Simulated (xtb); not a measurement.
# C2H8SSeSi (SMILES CS[SiH2][Se]C) at GFN2-xTB

What is the vertical singlet–triplet gap of C2H8SSeSi at GFN2-xTB? 

Program for the calculation: xtb 6.7.1.

20 further runs of the same task are left out: 20 set aside as unsound or not needed.

## Step 1: The structure to begin with

The species is C2H8SSeSi (13 atoms), meant as a singlet with charge 0. SMILES: `CS[SiH2][Se]C`. Geometry: a GFN2-xTB relaxation, a rough one for these elements and not checked as a minimum. This is one conformer, not always the lowest.

Bond lengths: C1–S2 1.822 Å, S2–Si3 2.148 Å, Si3–Se4 2.282 Å, Se4–C5 1.963 Å, C1–H6 1.086 Å, C1–H7 1.087 Å, C1–H8 1.085 Å, Si3–H9 1.453 Å, Si3–H10 1.455 Å, C5–H11 1.086 Å, C5–H12 1.087 Å, C5–H13 1.087 Å. Some angles: C1–S2–Si3 100.0°, S2–Si3–Se4 110.7°, Si3–Se4–C5 97.4°, S2–C1–H6 109.4°, S2–C1–H7 109.8°, S2–C1–H8 107.0°, S2–Si3–H9 103.3°, S2–Si3–H10 110.1°, Se4–Si3–H9 112.3°, Se4–Si3–H10 105.2°.

## Step 2: Energy and gradient at GFN2-xTB

Contents of xcontrol:

```
$chrg 0
$spin 0
$end
```

Contents of struc.xyz:

```xyz
13
C2H8SSeSi
C     -1.67532000     0.15539000     1.39143000
S     -0.80984000     1.50765000     0.52943000
Si     1.21205000     0.79354000     0.65263000
Se     1.38752000    -1.29007000    -0.26175000
C      0.57512000    -0.87290000    -1.99893000
H     -1.47063000     0.21717000     2.45585000
H     -1.34765000    -0.80292000     0.99615000
H     -2.73563000     0.29043000     1.20777000
H      1.96272000     1.78785000    -0.09473000
H      1.60226000     0.63216000     2.04490000
H      0.40142000    -1.81356000    -2.51369000
H      1.26258000    -0.25508000    -2.57007000
H     -0.36461000    -0.34967000    -1.83898000
```

The run is started by

```
$ xtb struc.xyz --gfn2 --grad -I xcontrol > xtb.out 2> xtb.err
```

Output:

```text
* xtb version 6.7.1
[...]
          :  # basis functions                  46          :
[...]
          :  # electrons                        32          :
[...]
          :  Hamiltonian                  GFN2-xTB          :
[...]
          :  net charge                          0          :
          :  unpaired electrons                  0          :
[...]
   *** convergence criteria satisfied after 14 iterations ***
[...]
         ::                     SUMMARY                     ::
         :::::::::::::::::::::::::::::::::::::::::::::::::::::
         :: total energy             -16.550110395035 Eh    ::
         :: gradient norm              0.000513527188 Eh/a0 ::
         :: HOMO-LUMO gap              3.893016866950 eV    ::
         ::.................................................::
         :: SCC energy               -16.699103931253 Eh    ::
         :: -> isotropic ES            0.024241197867 Eh    ::
         :: -> anisotropic ES          0.001264497073 Eh    ::
         :: -> anisotropic XC          0.009102414433 Eh    ::
         :: -> dispersion             -0.010446161952 Eh    ::
         :: repulsion energy           0.148993536218 Eh    ::
         :: add. restraining           0.000000000000 Eh    ::
         :: total charge              -0.000000000000 e     ::
         :::::::::::::::::::::::::::::::::::::::::::::::::::::
[...]
        16        2.0000           -0.3761372             -10.2352 (HOMO)
        17                         -0.2330715              -6.3422 (LUMO)
[...]
     #   Z          covCN         q      C6AA      α(0)
     1   6          3.745    -0.042    21.390     6.597
     2  16          1.845    -0.322   155.078    20.960
     3  14          3.591     0.518    97.775    18.999
     4  34          1.841    -0.346   247.618    27.420
     5   6          3.741    -0.053    21.611     6.633
     6   1          0.925     0.049     2.336     2.390
     7   1          0.925     0.056     2.250     2.346
     8   1          0.925     0.064     2.157     2.297
     9   1          0.921    -0.054     4.182     3.198
    10   1          0.920    -0.056     4.249     3.224
    11   1          0.925     0.067     2.115     2.274
    12   1          0.925     0.057     2.232     2.336
    13   1          0.925     0.063     2.166     2.302
[...]
     #   Z sym  total        # sym  WBO       # sym  WBO       # sym  WBO
 ---------------------------------------------------------------------------
     1   6      3.976 --     2      1.004     6      0.988     8      0.982
                             7      0.979
     2  16      2.149 --     1      1.004     3      0.980
     3  14      3.727 --     4      0.984     2      0.980     9      0.864
                            10      0.861
     4  34      2.280 --     5      1.051     3      0.984
     5   6      3.981 --     4      1.051    12      0.974    11      0.970
                            13      0.969
     6   1      0.998 --     1      0.988
     7   1      0.997 --     1      0.979
     8   1      0.996 --     1      0.982
     9   1      0.997 --     3      0.864
    10   1      0.996 --     3      0.861
[...]
molecular dipole:
                 x           y           z       tot (Debye)
 q only:        0.016       0.201       0.032
   full:       -0.015       0.079       0.024       0.214
molecular quadrupole (traceless):
[...]
          | TOTAL ENERGY              -16.550110395035 Eh   |
          | GRADIENT NORM               0.000513527188 Eh/α |
          | HOMO-LUMO GAP               3.893016866950 eV   |
           -------------------------------------------------
[...]
```

Standard error:

```text
normal termination of xtb
```

Wall time 0.025 s (1 thread of Arm Neoverse V2, shared host).

## Step 3: The triplet

Edit struc.xyz of step 2 so:

```diff
@@ -1,3 +1,3 @@
 13
-C2H8SSeSi
+
 C     -1.67532000     0.15539000     1.39143000
```

The run is started by

```
$ xtb struc.xyz --grad --gfn 2 -u 2 > struc.out
```

Output, cut to the lines that bear on the results:

```text
* xtb version 6.7.1
[...]
          :  # basis functions                  46          :
[...]
          :  # electrons                        32          :
[...]
          :  Hamiltonian                  GFN2-xTB          :
[...]
          :  net charge                          0          :
          :  unpaired electrons                  2          :
[...]
   *** convergence criteria satisfied after 21 iterations ***
[...]
         ::                     SUMMARY                     ::
         :::::::::::::::::::::::::::::::::::::::::::::::::::::
         :: total energy             -16.399908320259 Eh    ::
         :: gradient norm              0.080523412906 Eh/a0 ::
         :: HOMO-LUMO gap              0.431557508782 eV    ::
         ::.................................................::
         :: SCC energy               -16.548901856477 Eh    ::
         :: -> isotropic ES            0.016404576754 Eh    ::
         :: -> anisotropic ES          0.000340094805 Eh    ::
         :: -> anisotropic XC          0.003855410527 Eh    ::
         :: -> dispersion             -0.010512518301 Eh    ::
         :: repulsion energy           0.148993536218 Eh    ::
         :: add. restraining           0.000000000000 Eh    ::
         :: total charge               0.000000000009 e     ::
         :::::::::::::::::::::::::::::::::::::::::::::::::::::
[...]
        17        0.9998           -0.2295291              -6.2458 (HOMO)
        18        0.0002           -0.2136696              -5.8142 (LUMO)
[...]
molecular dipole:
                 x           y           z       tot (Debye)
 q only:        0.048       0.117       0.259
   full:       -0.221       0.084       0.176       0.749
molecular quadrupole (traceless):
[...]
          | TOTAL ENERGY              -16.399908320259 Eh   |
          | GRADIENT NORM               0.080523412906 Eh/α |
          | HOMO-LUMO GAP               0.431557508782 eV   |
           -------------------------------------------------
[...]
```

Standard error:

```text
normal termination of xtb
```

It took 0.029 s on 1 thread of Arm Neoverse V2, shared host.

## Step 4: Results

At GFN2-xTB:

| quantity | value |
| --- | --- |
| singlet: total energy | -16.55011 Eh |
| singlet: dipole moment | 0.21 D |
| singlet: HOMO energy | -10.24 eV |
| singlet: LUMO energy | -6.34 eV |
| singlet: HOMO–LUMO gap | 3.89 eV |
| singlet: dispersion energy | -27.43 kJ/mol |
| singlet: largest force on an atom | 0.018 eV/Å |
| singlet: mean polarisability (D4 model) | 101.0 bohr³ |
| triplet: total energy | -16.39991 Eh |
| triplet: dipole moment | 0.75 D |
| triplet: HOMO energy (partly filled) | -6.25 eV |
| triplet: LUMO energy | -5.81 eV |
| triplet: dispersion energy | -27.60 kJ/mol |
| triplet: largest force on an atom | 3.241 eV/Å |
| triplet: mean polarisability (D4 model) | 101.1 bohr³ |
| vertical energy of the triplet above the singlet | 4.087 eV |

What this shows: The method runs without spin polarisation, so open shells lack the exchange term that lowers high spin: such gaps come out too high and can have the wrong sign. At this shape the triplet lies 4.09 eV (394 kJ/mol) above the singlet.
